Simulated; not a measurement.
# FGaH: vertical and adiabatic energies of changing the electron count

The task is vertical and adiabatic energies of changing the electron count, for FGaH.

Computed with an electronic-structure code through its Python package. Level of theory: CAM-B3LYP/def2-SVP.

### Step 1. The system

Bond lengths: F1–Ga2 1.708 Å, Ga2–H3 1.494 Å. Angles: F1–Ga2–H3 118.7°.

The script holds or builds the structure itself.

### Step 2. The script

fgah.py reads:

```python
# -*- coding: utf-8 -*-
import dft as az
from ase import Atoms
import numpy as np


def main():
    atoms = Atoms(["F", "Ga", "H"], positions=[
        [-1.2173, 0.4592, -0.6247],
        [0.2781, 0.402, 0.1987],
        [0.9282, -0.926, 0.4127],
    ])
    fgah = az.Crystal.molecule_from_ase(atoms)

    calculation = (
        fgah.calculation()
        .basis(gaussian="def2-SVP")
        .functional("cam_b3lyp")
        .spin("collinear", total=1)
    )
    symbols = [site.symbol for site in fgah.cartesian_sites]
    start = np.array([site.position_ang for site in fgah.cartesian_sites], dtype=float)
    summary = calculation.relax(force_tolerance=0.01, max_steps=100).run(threads=1).report
    end = np.array(summary["positions_ang"])

    minimum = az.Crystal.molecule()
    for symbol, place in zip(symbols, end):
        minimum = minimum.atom(symbol, place.tolist())
    ion = (
        minimum.calculation()
        .basis(gaussian="def2-SVP")
        .functional("cam_b3lyp")
        .charge(1)
    )
    vertical = ion.run(threads=1).report
    settled = ion.relax(force_tolerance=0.01, max_steps=80).run(threads=1).report
    print(f"vertical ionisation energy   {vertical['free_energy_ev'] - summary['free_energy_ev']:.3f} eV")
    print(f"adiabatic, no zero point     {settled['free_energy_ev'] - summary['free_energy_ev']:.3f} eV")
    print(f"relaxation energy of the ion {vertical['free_energy_ev'] - settled['free_energy_ev']:.3f} eV")
    ionised = np.array(settled["positions_ang"])
    print("final positions (A) and the move of each atom")
    for symbol, xyz, old in zip(symbols, ionised, end):
        print(f"{symbol:2s} {xyz[0]:10.5f} {xyz[1]:10.5f} {xyz[2]:10.5f}   {np.linalg.norm(xyz - old):7.4f}")


if __name__ == "__main__":
    main()
```

### Step 3. The calls as engine input

The engine receives this input (first run):

```yaml
crystal:
  periodic: [false, false, false]
  atoms:
    - { symbol: F, position_ang: [-1.2173, 0.4592, -0.6247] }
    - { symbol: Ga, position_ang: [0.2781, 0.402, 0.1987] }
    - { symbol: H, position_ang: [0.9282, -0.926, 0.4127] }
basis:
  gaussian:
    orbitals: def2-SVP
hamiltonian:
  xc: cam_b3lyp
magnetization:
  spin_polarized: true
  initial_magnetization: 1.0
relax:
  f_tol: 0.01
  max_steps: 100
```

### Step 4. The run

On the command line:

```console
python fgah.py
```

The log of the run:

```text
vertical ionisation energy   9.096 eV
adiabatic, no zero point     7.984 eV
relaxation energy of the ion 1.112 eV
final positions (A) and the move of each atom
F    -1.26770    0.78973   -0.61615    0.3422
Ga    0.03837   -0.04883    0.01588    0.6110
H     1.21832   -0.80570    0.58696    0.3686
```

Run time: 17 s. Hardware: 1 thread of Arm Neoverse V2, shared host; peak memory 0.21 GiB.

### Step 5. Inputs of later runs

The engine's inputs for the other runs:

Run 2, against run 1:

```diff
@@ -4,3 +4,3 @@
-    - { symbol: F, position_ang: [-1.2173, 0.4592, -0.6247] }
-    - { symbol: Ga, position_ang: [0.2781, 0.402, 0.1987] }
-    - { symbol: H, position_ang: [0.9282, -0.926, 0.4127] }
+    - { symbol: F, position_ang: [-1.2467697677577394, 0.44914766804203626, -0.6421617253673887] }
+    - { symbol: Ga, position_ang: [0.28970002244502274, 0.47211145223435286, 0.21288157257036266] }
+    - { symbol: H, position_ang: [0.9460697453127168, -0.9860591202763891, 0.41598015279702594] }
@@ -12,6 +12 @@
-magnetization:
-  spin_polarized: true
-  initial_magnetization: 1.0
-relax:
-  f_tol: 0.01
-  max_steps: 100
+total_charge: 1.0
```

Run 3, against run 1:

```diff
@@ -4,3 +4,3 @@
-    - { symbol: F, position_ang: [-1.2173, 0.4592, -0.6247] }
-    - { symbol: Ga, position_ang: [0.2781, 0.402, 0.1987] }
-    - { symbol: H, position_ang: [0.9282, -0.926, 0.4127] }
+    - { symbol: F, position_ang: [-1.2467697677577394, 0.44914766804203626, -0.6421617253673887] }
+    - { symbol: Ga, position_ang: [0.28970002244502274, 0.47211145223435286, 0.21288157257036266] }
+    - { symbol: H, position_ang: [0.9460697453127168, -0.9860591202763891, 0.41598015279702594] }
@@ -12,3 +12 @@
-magnetization:
-  spin_polarized: true
-  initial_magnetization: 1.0
+total_charge: 1.0
@@ -17 +15 @@
-  max_steps: 100
+  max_steps: 80
```

### Step 6. The engine's runs

The 3 runs, in the order started:

```csv
run,kind of run,system,unpaired or total moment,energy (eV),<S²>,SCF cycles in all,CPU time (s)
1,relaxation,FGaH,1,-55104.6032,0.76,61,8.9
2,single point,"FGaH, charge +1",not set,-55095.5071,0.00,18,0.78
3,relaxation,"FGaH, charge +1",not set,-55096.6194,0.00,67,6.7
```

Totals carry meaning only in balanced differences at one level of theory.

### Step 7. Path of the relaxation of run 1

Step by step:

| step | E - E(step 1) (eV) | largest force component (eV/Å) |
| --- | --- | --- |
| 1 | 0.0000 | 1.5898 |
| 2 | -0.1109 | 0.6053 |
| 3 | -0.1327 | 0.0407 |
| 4 | -0.1330 | 0.0109 |
| 5 | -0.1330 | 0.0009 |

Step 1 is the start.

Before: Bond lengths: F1–Ga2 1.708 Å, Ga2–H3 1.494 Å. Angles: F1–Ga2–H3 118.7°.

After: Bond lengths: F1–Ga2 1.759 Å, Ga2–H3 1.612 Å. Angles: F1–Ga2–H3 113.9°.

### Step 8. How the relaxation of run 3 went

Step by step:

| step | E - E(step 1) (eV) | largest force component (eV/Å) |
| --- | --- | --- |
| 1 | 0.0000 | 1.9820 |
| 2 | -0.5521 | 1.8681 |
| 3 | -0.9606 | 0.8151 |
| 4 | -1.0940 | 0.4953 |
| 5 | -1.1117 | 0.0981 |
| 6 | -1.1122 | 0.0095 |

Step 1 is the start.

Before: Bond lengths: F1–Ga2 1.759 Å, Ga2–H3 1.612 Å. Angles: F1–Ga2–H3 113.9°.

After: Bond lengths: F1–Ga2 1.676 Å, Ga2–H3 1.514 Å. Angles: F1–Ga2–H3 180.0°.

### Step 9. What came out

| quantity | value |
| --- | --- |
| vertical ionisation energy | 9.096 eV |
| adiabatic ionisation energy, no zero point | 7.984 eV |
| runs compared | 3 |

What this shows: The ionisation energy is a difference of two total energies at the neutral geometry; letting the ion relax lowers it by 1.11 eV. Run 1: After 4 moves the largest shift is 0.072 Å, of atom 2 (Ga). Run 3: The relaxation took 5 moves; the largest shift is 0.611 Å, of atom 2 (Ga). The energies are electronic: no zero-point or thermal terms, and the basis set is short of its limit. The product may relax into another structure. The relaxation finds the nearest minimum, so the adiabatic value is an upper bound. The species is open-shell (spin multiplicity 2). Only the spin states typed were run; another state of an ion can lie lower, by up to an eV or two.
